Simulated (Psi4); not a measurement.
# InH2Cl (SMILES [H][In]([H])[Cl]) at PBE0/def2-TZVPD (core potential, sweep point 4)

What is the energy change on altering one bond length of InH2Cl at PBE0/def2-TZVPD (core potential, sweep point 4)? 

Program for the calculation: Psi4 1.11.

### 1 The structure to begin with

InH2Cl: 4 atoms, total charge 0, spin state singlet. SMILES: `[H][In]([H])[Cl]`. The shape comes from GFN2-xTB, which is rough for such elements, and wasn't checked as a minimum.

Bond lengths: In1–Cl4 2.278 Å, In1–H2 1.713 Å, In1–H3 1.713 Å. Angles: H2–In1–Cl4 120.3°, H3–In1–Cl4 120.3°, H2–In1–H3 119.4°.

### 2 A single-point energy at PBE0/def2-TZVPD (core potential, sweep point 4)

Contents of calc.in:

```
memory 1600 mb

molecule {
  In     0.13267767     0.22270422    -0.00069920
  H      3.36940058     0.19158043     0.02148619
  H     -1.42689440     3.05848394    -0.03754886
  Cl    -2.07518385    -3.47278749     0.01676187
  units au
  symmetry c1
}

set {
  puream true
  scf_type pk
  dft_radial_points 99
  dft_spherical_points 590
}

e, wfn = energy('pbe0/def2-TZVPD', return_wfn=True)
```

On the command line:

```bash
$ psi4 -i calc.in -o calc.out -n 1
```

calc.out:

```text
[...]
    !!!  WARNING: ECP capability is in beta. Please check occupations closely.  !!!
[...]
  Running in c1 symmetry.
[...]
  Nuclear repulsion =  101.265289695521304
[...]
  Multiplicity = 1
[...]
  Nalpha       = 20
  Nbeta        = 20
[...]
    Number of basis functions: 120
[...]
   @RKS iter   1:  -651.25034452447017   -7.81672e-01   5.25505e-03 ADIIS/DIIS
[...]
   @RKS iter   8:  -651.42192990741535   -8.73058e-09   3.06018e-07 DIIS
[...]
    Orbital Energies [Eh]
    ---------------------
    Doubly Occupied:
       1A   -101.683836     2A     -9.510421     3A     -7.241687
       4A     -7.238080     5A     -7.237036     6A     -4.740473
       7A     -3.142066     8A     -3.131598     9A     -3.129002
      10A     -0.849597    11A     -0.809875    12A     -0.807942
      13A     -0.804938    14A     -0.804536    15A     -0.773891
      16A     -0.458668    17A     -0.353037    18A     -0.347000
      19A     -0.335050    20A     -0.300805
[...]
  @RKS Final Energy:  -651.42192990741535
   => Energetics <=
    Nuclear Repulsion Energy =            101.2652896955213038
    One-Electron Energy =               -1173.6551739335086495
    Two-Electron Energy =                 455.5341198790831641
    DFT Exchange-Correlation Energy =     -34.5661655485110444
    Empirical Dispersion Energy =           0.0000000000000000
    VV10 Nonlocal Energy =                  0.0000000000000000
    Total Energy =                       -651.4219299074153469
[...]
 Multipole Moments:
 ------------------------------------------------------------------------------------
     Multipole            Electronic (a.u.)      Nuclear  (a.u.)        Total (a.u.)
 ------------------------------------------------------------------------------------
 L = 1.  Multiply by 2.5417464519 to convert [e a0] to [Debye]
 Dipole X            :         16.3509122          -15.9692307            0.3816815
 Dipole Y            :         27.3706628          -26.7309687            0.6396941
 Dipole Z            :         -0.1279707            0.1252654           -0.0027054
 Magnitude           :                                                    0.7449138
[...]
```

It took 14 s on 1 thread of Intel Xeon Platinum 8488C (Sapphire Rapids), shared host; peak memory 0.74 GiB.

### 3 The distorted shape

Contents of job.dat:

```
memory 1600 mb

molecule {
  0 1
  In    -0.51466124     0.22892898    -0.00513628
  H      3.36940058     0.19158043     0.02148619
  H     -2.07423331     3.06470870    -0.04198594
  Cl    -2.72252276    -3.46656274     0.01232479
  units au
  symmetry c1
}

set basis def2-TZVPD
set reference rks
set puream true
set scf_type pk
set dft_radial_points 99
set dft_spherical_points 590

result, w = energy("pbe0", return_wfn=True)
```

On the command line:

```bash
$ psi4 -i job.dat -o job.out -n 1
```

job.out:

```text
[...]
    !!!  WARNING: ECP capability is in beta. Please check occupations closely.  !!!
[...]
  Running in c1 symmetry.
[...]
  Nuclear repulsion =   99.969581445651016
[...]
  Multiplicity = 1
[...]
  Nalpha       = 20
  Nbeta        = 20
[...]
    Number of basis functions: 120
[...]
   @RKS iter   1:  -651.22932310788451   -8.14323e-01   5.29916e-03 ADIIS/DIIS
[...]
   @RKS iter   8:  -651.40475414950140   -1.00623e-08   2.95004e-07 DIIS
[...]
    Orbital Energies [Eh]
    ---------------------
    Doubly Occupied:
       1A   -101.689698     2A     -9.516205     3A     -7.247554
       4A     -7.243768     5A     -7.242827     6A     -4.747069
       7A     -3.148467     8A     -3.138155     9A     -3.135881
      10A     -0.855352    11A     -0.815351    12A     -0.814143
      13A     -0.810815    14A     -0.807345    15A     -0.779383
      16A     -0.452556    17A     -0.356485    18A     -0.341584
      19A     -0.339844    20A     -0.293494
[...]
  @RKS Final Energy:  -651.40475414950140
   => Energetics <=
    Nuclear Repulsion Energy =             99.9695814456510163
    One-Electron Energy =               -1170.9018923904750409
    Two-Electron Energy =                 454.0559525605719955
    DFT Exchange-Correlation Energy =     -34.5283957652493001
    Empirical Dispersion Energy =           0.0000000000000000
    VV10 Nonlocal Energy =                  0.0000000000000000
    Total Energy =                       -651.4047541495012865
[...]
 Multipole Moments:
 ------------------------------------------------------------------------------------
     Multipole            Electronic (a.u.)      Nuclear  (a.u.)        Total (a.u.)
 ------------------------------------------------------------------------------------
 L = 1.  Multiply by 2.5417464519 to convert [e a0] to [Debye]
 Dipole X            :         15.5872170          -15.4937033            0.0935136
 Dipole Y            :         27.3795962          -26.7355414            0.6440548
 Dipole Z            :         -0.1332580            0.1285248           -0.0047332
 Magnitude           :                                                    0.6508255
[...]
```

Wall time 15 s (1 thread of Intel Xeon Platinum 8488C (Sapphire Rapids), shared host); peak memory 0.73 GiB.

### 4 Outcome

At PBE0/def2-TZVPD (core potential, sweep point 4):

| quantity | value |
| --- | --- |
| first shape: total energy | -651.42193 Eh |
| first shape: dipole moment | 1.89 D |
| first shape: HOMO energy | -8.19 eV |
| first shape: LUMO energy | -1.93 eV |
| first shape: HOMO–LUMO gap | 6.26 eV |
| distorted shape: total energy | -651.40475 Eh |
| distorted shape: dipole moment | 1.65 D |
| distorted shape: HOMO energy | -7.99 eV |
| distorted shape: LUMO energy | -1.99 eV |
| distorted shape: HOMO–LUMO gap | 6.00 eV |
| energy change with the In1–H2 bond stretched from 1.713 to 2.056 Å | 0.467 eV |

With the In1–H2 bond stretched from 1.713 to 2.056 Å the energy rises by 0.47 eV (45.1 kJ/mol). The first shape isn't relaxed at this level, so the change isn't measured from a minimum.
